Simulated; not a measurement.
The system is PtSe.

```
Pt Se
1.0
     0.00000    2.79841    2.79841
     2.79841    0.00000    2.79841
     2.79841    2.79841    0.00000
Pt Se
1 1
Direct
  0.50000 0.50000 0.50000
  0.00000 0.00000 0.00000
```

The cell comes from a database or a generator and needn't be the stable form of this composition.

- Program: an electronic-structure code
- Task: relaxation of cell and atoms
- Functional: PBEsol0
- Potentials or basis: built-in PAW
- Cutoff: 420 eV (not typed: the program's choice for these potentials)
- k mesh: 4 × 4 × 4
- Occupations: fermi-dirac, width 0.05 eV
- Spin: no spin polarisation

At the start: volume 21.91 Å³/atom.

Question: Where does the relaxation end?

Answer: It ends after 6 steps and the volume is 17.82 Å³/atom (-18.7 %); space group Fm-3m (No. 225, to 0.05 Å).

The path:
```tsv
step	energy change (eV)	largest force (eV/Å)	volume (Å³)
1	0.0000	0.0000	43.83
2	-0.5521	0.0000	37.73
3	-0.5877	0.0000	34.53
4	-0.6051	0.0000	35.78
5	-0.6054	0.0000	35.65
6	-0.6030	0.0000	35.65
```

Final structure:
```xyz
2
Lattice="0.0000 2.6121 2.6121 2.6121 0.0000 2.6121 2.6121 2.6121 0.0000" Properties=species:S:1:pos:R:3 pbc="T T T"
Pt    2.6121    2.6121    2.6121
Se    0.0000    0.0000    0.0000
```

Caveat: the k mesh is coarse (spacing up to 0.49 Å⁻¹), so the values aren't converged, least of all with exact exchange; the volume moved by over 15 %; the plane-wave basis is chosen anew once the cell has moved, so the energies of steps on either side of that aren't comparable; the PAW data sets come from PBE, with cores solved anew for the run's functional, which leaves a small shift of forces and pressure.

Timing: a run of the PBEsol0 cell relaxation behind this (2 atoms in its input) needed 79 s of wall time on 2 threads of Intel Xeon Platinum 8259CL (Skylake/Cascade Lake), with a peak memory of 0.81 GiB. The command was `dft run input.yaml --threads 2 --pin off --max-ram 5632MiB --backend cpu --events-out ev --progress --plain --runs-dir out`. The host was shared, and the program was a development build.
